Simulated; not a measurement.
**ScInF6: further runs on a relaxed guess**

Aim: for this structure of ScInF6, compute bands, density of states and charges, tighten the relaxation, compute its phonons and get the carriers' masses.

Method: DFT PBE, scalar-relativistic, plane waves, PAW.

1 further run of the same task is left out (it didn't finish).

## Step 1: The structure to begin with

Symmetry: Fm-3m, No. 225, cubic system. The conventional cell has a = 8.250 Å, b = 8.250 Å, c = 8.250 Å, α = 90.00°, β = 90.00°, γ = 90.00°. Sc (site symmetry m-3m) is surrounded by 6 F at 2.03 Å. In (site symmetry m-3m) has 6 F at 2.10 Å as nearest neighbours. Around F (site symmetry 4mm) lie 1 Sc at 2.03 Å and 1 In at 2.10 Å.

As a file:

```
CELL_PARAMETERS angstrom
0.00000 4.12502 4.12502
4.12502 0.00000 4.12502
4.12502 4.12502 0.00000
ATOMIC_POSITIONS crystal
Sc 0.50000 0.50000 0.50000
In 0.00000 0.00000 0.00000
F 0.74580 0.25420 0.25420
F 0.25420 0.74580 0.74580
F 0.25420 0.74580 0.25420
F 0.74580 0.25420 0.74580
F 0.25420 0.25420 0.74580
F 0.74580 0.74580 0.25420
```

It is the end of an earlier relaxation with the same method, from a generated guess; it needn't be the stable form of this composition. At a tolerance of 0.02 Å it has space group Fm-3m (No. 225); it has 17.55 Å³/atom, an uncorrected energy of -3.23 eV/atom over the elements.

## Step 2: Bands, states and charges

input.yaml reads:

```yaml
crystal:
  lattice:
    - [0.0, 4.1250198071, 4.1250198071]
    - [4.1250198071, 0.0, 4.1250198071]
    - [4.1250198071, 4.1250198071, 0.0]
  atoms:
    - { symbol: Sc, position: [0.5, 0.5, 0.5] }
    - { symbol: In, position: [0.0, 0.0, 0.0] }
    - { symbol: F, position: [0.7457957339, 0.2542042661, 0.2542042661] }
    - { symbol: F, position: [0.2542042661, 0.7457957339, 0.7457957339] }
    - { symbol: F, position: [0.2542042661, 0.7457957339, 0.2542042661] }
    - { symbol: F, position: [0.7457957339, 0.2542042661, 0.7457957339] }
    - { symbol: F, position: [0.2542042661, 0.2542042661, 0.7457957339] }
    - { symbol: F, position: [0.7457957339, 0.7457957339, 0.2542042661] }
basis:
  ecutwfc: 420
kpoints:
  mp_grid: { grid: [6, 6, 6] }
  band_path:
    path:
      - [[0.0, 0.0, 0.0], [0.5, 0.0, 0.5], [0.625, 0.25, 0.625]]
      - [[0.375, 0.375, 0.75], [0.0, 0.0, 0.0], [0.5, 0.5, 0.5], [0.5, 0.25, 0.75], [0.5, 0.0, 0.5]]
    npoints: 14
hamiltonian:
  xc: pbe
scf:
  occupations: { method: gaussian, width: 0.02 }
  n_extra_bands: 20
output:
  forces: true
  stress: true
  eigenvalues: true
  populations: true
  dos: { projected: true, de: 0.02, nscf_kmesh: { grid: [9, 9, 9] } }
  bader: true
  write_density: true
  write_potential: true
  elf: true
  volumetric_format: npy
```

Run with:

```console
> dft run input.yaml --threads 1 --pin off --max-ram 2048MiB --backend cpu --events-out ev --progress --plain --runs-dir out
```

Standard output:

```text
Warning: RAYON_NUM_THREADS=1 ignored (pool sized by the plan → 1); use --threads N
scf.n_extra_bands = 20 over 33 filled bands (N_el = 66.0): the run solves 53 bands
Engine: dft, aarch64-unknown-linux-gnu
Pseudopotentials: kind: paw
Pseudopotential: Sc, paw, valence charge 11, recommended cutoff 420 eV (normal), Sc.paw
Pseudopotential: In, paw, valence charge 13, recommended cutoff 420 eV (normal), In.paw
Pseudopotential: F, paw, valence charge 7, recommended cutoff 420 eV (normal), F.paw
Functional definition: PBE
  parameter kappa = 0.804
  parameter beta = 0.06672455060314922
  exchange = pbe_x(kappa = kappa, mu = beta*pi^2/3)
  correlation = pbe_c(beta = beta)
Crystal: 8 atoms, lattice volume = 140.381 Å³
Basis set: ecut = 420 eV, 2733 PW (Γ), exchange–correlation on 80×80×80 points (8 copies of the dense FFT grid, shifted against one another)
Bands: 53, of which v1, the nominal top of the filled ones, is band 33 counted from 1 (32 counted from 0)
Symmetry: 48 space group operations
Space group: Fm-3m (ITA 225), of the structure as read, at distance tolerance 5.2e-5 Å
k-points: 16 of 216
Non-local potential: Sc, projectors of the file, l = 0: 3, l = 1: 2, l = 2: 3, l = 3: 1
Non-local potential: In, projectors of the file, l = 0: 2, l = 1: 2, l = 2: 2, l = 3: 2
Non-local potential: F, projectors of the file, l = 0: 2, l = 1: 2, l = 2: 1
PAW form: soft (Blöchl's): semilocal exchange-correlation on the pseudo side does not see the compensation charge
PAW one-centre angular grid: Sc, 590 points (default); XC on 64 Gauss nodes
PAW one-centre angular grid: In, 590 points (default); XC on 64 Gauss nodes
PAW one-centre angular grid: F, 110 points (default); XC on 64 Gauss nodes
Initial density: superposition of atomic densities (neutral atoms: chi_scale 0, normalization atom), corrected by the library's trained network
Initial wavefunctions: pseudopotential atomic-orbital guess
Functional: x = pbe(κ = 0.804, μ = 0.2195149727645171), c = pbe(β = 0.06672455060314922)
SCF iter   1: F=—  HF=-12593.054851 eV  |F-HF|=—  |Δ(HF+E_count)|=         —  Δρ=1.00e-3  dr2=7.46e-4  ethr=1.77e-3  ⟨swp⟩=6.0  Hψ=3733  notcnv=0  defer=52
preconditioner: auto → Resta (q_TF=auto, 2.406 Å⁻¹)  ε∞=2.4  [insulator: Δε(μ)=5.746 eV  Ē_g=20.850 eV  σ=0.020 eV  W_gap=1.00  n_scr=26 (ndim 8)  ℏωp=25.1 eV  f_vac=0.311  D(μ)=0.00/eV (n_scr^D=0)  ε∞_Penn≈2.4]
SCF iter   2: F=—  HF=-12593.055572 eV  |F-HF|=—  |Δ(HF+E_count)|=   7.20e-4  Δρ=5.71e-4  dr2=1.57e-4  ethr=1.13e-6  ⟨swp⟩=2.5  Hψ=1339  notcnv=0  defer=244
SCF iter   3: F=—  HF=-12593.055562 eV  |F-HF|=—  |Δ(HF+E_count)|=   9.26e-6  Δρ=2.31e-4  dr2=4.65e-5  ethr=2.38e-7  ⟨swp⟩=2.9  Hψ=1108  notcnv=0  defer=244
SCF iter   4: F=—  HF=-12593.055455 eV  |F-HF|=—  |Δ(HF+E_count)|=   1.08e-4  Δρ=3.31e-5  dr2=1.08e-6  ethr=7.05e-8  ⟨swp⟩=2.0  Hψ=879  notcnv=0  defer=244
SCF iter   5: F=—  HF=-12593.055452 eV  |F-HF|=—  |Δ(HF+E_count)|=   2.50e-6  Δρ=1.01e-5  dr2=1.22e-7  ethr=1.64e-9  ⟨swp⟩=2.8  Hψ=1250  notcnv=0  defer=244
SCF iter   6: F=-12593.055452 eV  HF=-12593.055452 eV  |F-HF|=1.84e-9  |Δ(HF+E_count)|=   6.10e-8  Δρ=1.27e-6  dr2=1.65e-9  ethr=1.52e-10  ⟨swp⟩=15.0  Hψ=6303  notcnv=0
SCF 1 converged in 6 iterations: F = -12593.055452 eV  dr2 = 1.65e-9
NSCF: frozen V_eff on 86 k-points
NSCF: frozen V_eff on 35 k-points
SCF converged after 6 iterations
Free energy (F): -12593.055452 eV
Harris-Foulkes:  -12593.055452 eV  (|F-HF|=1.84e-9)
Internal energy: -12593.055452 eV  (E = F + TS)
E sigma→0 (E₀):  -12593.055452 eV
Fermi energy:    2.307467 eV
--- Per-component energies (eV) ---
  E_band       = -669.151106
  E_kinetic    = 1743.628103
  E_local      = -7266.212002  (includes V_loc(G=0)·N_el)
  E_nonlocal   = 890.285544
  E_hartree    = 2813.685161
  E_xc         = -795.134310
  E_vxc        = -838.144926  (∫ρ·V_xc dr)
  E_paw        = -6320.710216  (= ΣΔE_a)
  E_vpaw       = -826.089708  (= ΣTr[D̂ρ^β])
  E_aug_tail   = 0.012545  (compensation charges beyond the density's cutoff)
  E_ewald      = -3658.610277
  E_smearing   = -0.000000  (= −TS)
  E_closure    = -0.000000  (closes the sum)
  Σ components = -12593.055452   (vs F -12593.055452, Δ=0.00e0)
--- Forces (eV/Å), atoms counted from 1 ---
  atom   1  Sc     0.00000000    -0.00000000    -0.00000000
  atom   2  In    -0.00000000    -0.00000000    -0.00000000
  atom   3  F     -0.00289084     0.00000000     0.00000000
  atom   4  F      0.00289084    -0.00000000    -0.00000000
  atom   5  F     -0.00000000    -0.00289084     0.00000000
  atom   6  F      0.00000000     0.00289084     0.00000000
  atom   7  F      0.00000000     0.00000000    -0.00289084
  atom   8  F     -0.00000000    -0.00000000     0.00289084
  max |Σ_I F_I| component: 3.47e-18 eV/Å
--- Stress (GPa, compression-positive) ---
        0.030889       0.000000      -0.000000
        0.000000       0.030889       0.000000
        0.000000       0.000000       0.030889
  P = ⅓ Tr σ = 0.0309 GPa (0.309 kbar)
--- Band table (eV; the first three rows and the last of 16) ---
  k-point 0: bands = ["-46.7372", "-25.5578", "-25.5578", "-25.5578", "-20.6622", "-20.3598", "-20.3598", "-19.9667", "-19.9667", "-19.9667", "-11.2379", "-11.2379", "-11.2151", "-11.2151", "-11.2151", "-5.0408", "-2.9676", "-2.9676", "-2.9676", "-2.2266", "-2.2266", "-2.2266", "-2.2011", "-2.2011", "-1.1355", "-1.1355", "-1.1355", "-1.0787", "-1.0787", "-1.0787", "-0.5666", "-0.5666", "-0.5666", "5.1815", "6.3328", "6.3328", "6.3328", "8.5201", "8.5201", "9.5067", "11.2539", "11.3948", "11.3948", "11.3948", "13.9758", "13.9758", "13.9758", "15.2062", "15.2062", "15.6353", "15.6353", "15.6353", "16.6719"]
  k-point 1: bands = ["-46.7372", "-25.5590", "-25.5579", "-25.5579", "-20.6220", "-20.3478", "-20.3478", "-20.0097", "-19.9805", "-19.9805", "-11.2271", "-11.2271", "-11.2147", "-11.2145", "-11.2145", "-4.9275", "-3.1486", "-3.1486", "-3.0794", "-2.1930", "-2.1759", "-2.1759", "-2.0083", "-2.0083", "-1.2666", "-1.1522", "-1.1522", "-1.0726", "-1.0726", "-1.0461", "-0.6266", "-0.6266", "-0.6022", "5.4208", "6.3254", "6.3407", "6.3407", "8.3923", "8.3923", "9.3742", "11.0036", "11.5331", "11.5331", "11.6547", "14.0270", "14.0270", "14.3395", "14.7000", "14.7000", "15.4618", "16.4783", "16.4783", "17.2905"]
  k-point 2: bands = ["-46.7372", "-25.5615", "-25.5580", "-25.5580", "-20.5175", "-20.3206", "-20.3206", "-20.1201", "-20.0115", "-20.0115", "-11.2139", "-11.2137", "-11.2137", "-11.2051", "-11.2051", "-4.6381", "-3.3960", "-3.3960", "-3.3639", "-2.1188", "-2.0483", "-2.0483", "-1.7332", "-1.7332", "-1.5252", "-1.2711", "-1.2711", "-0.9778", "-0.9778", "-0.9566", "-0.7734", "-0.7734", "-0.6983", "5.9575", "6.3106", "6.3552", "6.3552", "8.1682", "8.1682", "9.0203", "10.5675", "11.7783", "11.7783", "12.4971", "13.6948", "13.6948", "14.5272", "15.0549", "15.0549", "15.6180", "16.7297", "17.1102", "17.1102"]
  k-point 15: bands = ["-46.7372", "-25.5593", "-25.5588", "-25.5585", "-20.5140", "-20.4561", "-20.3318", "-20.0416", "-19.9741", "-19.9720", "-11.2528", "-11.2174", "-11.2144", "-11.2122", "-11.2112", "-4.8601", "-3.3679", "-2.7937", "-2.7262", "-2.2186", "-2.1684", "-1.9346", "-1.8146", "-1.6363", "-1.4836", "-1.4334", "-1.3517", "-1.1889", "-1.1539", "-1.1323", "-1.0736", "-0.9007", "-0.6654", "5.4954", "6.3493", "6.3886", "6.4201", "8.2814", "9.2535", "9.4778", "10.0334", "10.4732", "12.2919", "12.3590", "13.4956", "13.9704", "14.8153", "15.1407", "16.0279", "16.5802", "16.6245", "17.3064", "17.9482"]
--- Löwdin populations: 8 sites ---
  site symbol       q [e]
     0     Sc      9.4980
     1     In     11.4800
     2      F      7.4760
     3      F      7.4760
     4      F      7.4760
     5      F      7.4760
     6      F      7.4760
     7      F      7.4760
  spilling = 0.002518 (of n_electrons = 66.000000)
--- Bader charges: 8 sites ---
  site symbol  charge [e]  shift [e]
     0     Sc      2.2305     0.0014
     1     In      2.1825     0.0032
     2      F     -0.7355     0.0008
     3      F     -0.7355     0.0008
     4      F     -0.7355     0.0008
     5      F     -0.7355     0.0008
     6      F     -0.7355     0.0008
     7      F     -0.7355     0.0008
  estimated error of the sums over rays = 3.0e-4 e
```

Run time: 81 s. Hardware: 1 thread of Arm Neoverse V1, shared host; peak memory 0.59 GiB.

By site:

```csv
atom,Löwdin electrons,Bader charge (e),Bader volume (Å³)
Sc1,9.50,+2.23,8.4
In2,11.48,+2.18,11.7
F3,7.48,-0.74,17.2
F4,7.48,-0.74,17.2
F5,7.48,-0.74,17.2
F6,7.48,-0.74,17.2
F7,7.48,-0.74,17.2
F8,7.48,-0.74,17.2
```

The Löwdin counts miss 0.17 of the 66 electrons, which the atomic orbitals do not span, so they are no charges.

From bands.tsv, the levels nearest the gap at the path's corners, in eV from the valence-band top:

| point | band 30 | band 31 | band 32 | band 33 | band 34 | band 35 | band 36 | band 37 |
| --- | --- | --- | --- | --- | --- | --- | --- | --- |
| Γ | -0.51 | 0.00 | 0.00 | 0.00 | 5.75 | 6.90 | 6.90 | 6.90 |
| X | -0.53 | -0.51 | -0.51 | 0.00 | 5.84 | 6.91 | 6.99 | 6.99 |
| U | -0.46 | -0.45 | -0.36 | -0.10 | 6.13 | 6.91 | 6.96 | 6.98 |
| K | -0.46 | -0.45 | -0.36 | -0.10 | 6.13 | 6.91 | 6.96 | 6.98 |
| Γ | -0.51 | 0.00 | 0.00 | 0.00 | 5.75 | 6.90 | 6.90 | 6.90 |
| L | -0.30 | -0.30 | -0.28 | -0.24 | 6.86 | 6.86 | 6.93 | 6.93 |
| W | -0.60 | -0.51 | -0.21 | -0.21 | 6.15 | 6.93 | 6.93 | 6.99 |
| X | -0.53 | -0.51 | -0.51 | 0.00 | 5.84 | 6.91 | 6.99 | 6.99 |

Highest filled and lowest empty level along the path:

```
distance (1/Å)  highest filled (eV)  lowest empty (eV)
          0.00                 0.00               5.75
          0.22                 0.00               5.96
          0.44                 0.00               6.12
          0.65                 0.00               5.89
          0.80                -0.01               5.85
          0.88                -0.02               5.90
          0.95                -0.06               6.00
          1.03                -0.10               6.13
          1.20                -0.23               6.42
          1.43                -0.09               6.35
          1.67                -0.02               5.90
          1.89                 0.00               5.76
          2.07                -0.04               6.02
          2.26                -0.12               6.49
          2.45                -0.23               6.83
          2.61                -0.23               6.76
          2.77                -0.22               6.45
          2.92                -0.21               6.21
          3.06                -0.18               6.14
          3.17                -0.09               6.05
          3.28                -0.03               5.92
          3.39                 0.00               5.84
```

States per cell in windows of 1 eV, from dos.tsv and pdos.tsv (zero at the valence-band top):

| from | to | total | Sc 3d | In 5p | F 2p |
| --- | --- | --- | --- | --- | --- |
| -4 | -3 | 0.14 | 0.00 | 0.00 | 0.10 |
| -3 | -2 | 6.00 | 0.25 | 0.36 | 5.21 |
| -2 | -1 | 10.34 | 0.67 | 0.06 | 9.31 |
| -1 | 0 | 17.47 | 0.07 | 0.08 | 17.15 |
| 0 | 1 | 0.20 | 0.00 | 0.00 | 0.20 |
| 1 | 2 | 0.00 | 0.00 | 0.00 | 0.00 |
| 2 | 3 | 0.00 | 0.00 | 0.00 | 0.00 |
| 3 | 4 | 0.00 | 0.00 | 0.00 | 0.00 |
| 4 | 5 | 0.00 | 0.00 | 0.00 | 0.00 |
| 5 | 6 | 0.13 | 0.03 | 0.00 | 0.01 |
| 6 | 7 | 7.04 | 4.84 | 0.06 | 0.73 |
| 7 | 8 | 0.82 | 0.73 | 0.01 | 0.08 |
| 8 | 9 | 2.75 | 1.92 | 0.19 | 0.27 |
| 9 | 10 | 2.37 | 0.72 | 0.67 | 0.28 |

A further 32 or so states lie below the table's range.

Axes a, b and c in the maps are those of this run's conventional cell (a, b, c = 8.250, 8.250, 8.250 Å).

Density in a lattice plane of the grid's cell (edges 8.25 and 8.25 Å, at 0.000 of the third edge), which holds Sc and In and F.

Ten even steps from '0' (0.01 e/Å³) to '9' (13.38 e/Å³):
```
530002420002420002420003
000000000000000000000000
000000000000000000000000
320000000002420000000002
951000000015951000000015
420000000002320000000002
000000000000000000000000
000000000000000000000000
420002420003530002420002
541016940016961004961014
420002420003530002420002
000000000000000000000000
000000000000000000000000
420000000002320000000002
951000000015951000000015
320000000002420000000002
000000000000000000000000
000000000000000000000000
530002420002420002420003
961004961014541016940016
```
Columns run along the first of these edges and rows up along the second, over one cell in 24 and 20 even steps from the bottom left corner. Atoms in the plane (fractional): Sc at (0.00, 0.50), Sc at (0.50, 0.00), In at (0.00, 0.00), In at (0.50, 0.50), F at (0.25, 0.00), F at (0.75, 0.50), F at (0.25, 0.50), F at (0.75, 0.00), F at (0.00, 0.25), F at (0.50, 0.75), F at (0.00, 0.75), F at (0.50, 0.25).

ELF in the same plane.

Ten even steps from '0' (0.00) to '9' (0.80):
```
012179998169796189997121
221037884013531048873012
442001320035653002310024
998300000499899400000389
599610001699599610001699
899400000389998300000499
653002310024442001320035
531048873012221037884013
796189997121012179998169
067298588110001188589276
796189997121012179998169
531048873012221037884013
653002310024442001320035
899400000389998300000499
599610001699599610001699
998300000499899400000389
442001320035653002310024
221037884013531048873012
012179998169796189997121
001188589276067298588110
```
Columns run along the first of these edges and rows up along the second, over one cell in 24 and 20 even steps from the bottom left corner. Atoms in the plane (fractional): Sc at (0.00, 0.50), Sc at (0.50, 0.00), In at (0.00, 0.00), In at (0.50, 0.50), F at (0.25, 0.00), F at (0.75, 0.50), F at (0.25, 0.50), F at (0.75, 0.00), F at (0.00, 0.25), F at (0.50, 0.75), F at (0.00, 0.75), F at (0.50, 0.25).

Both are smooth fields of the valence electrons: close to the nuclei they are not physical.

The highest ELF values outside the cores: 0.82 in the shell around F, 0.6 Å from F.

(Continued in part 2 of 3.)
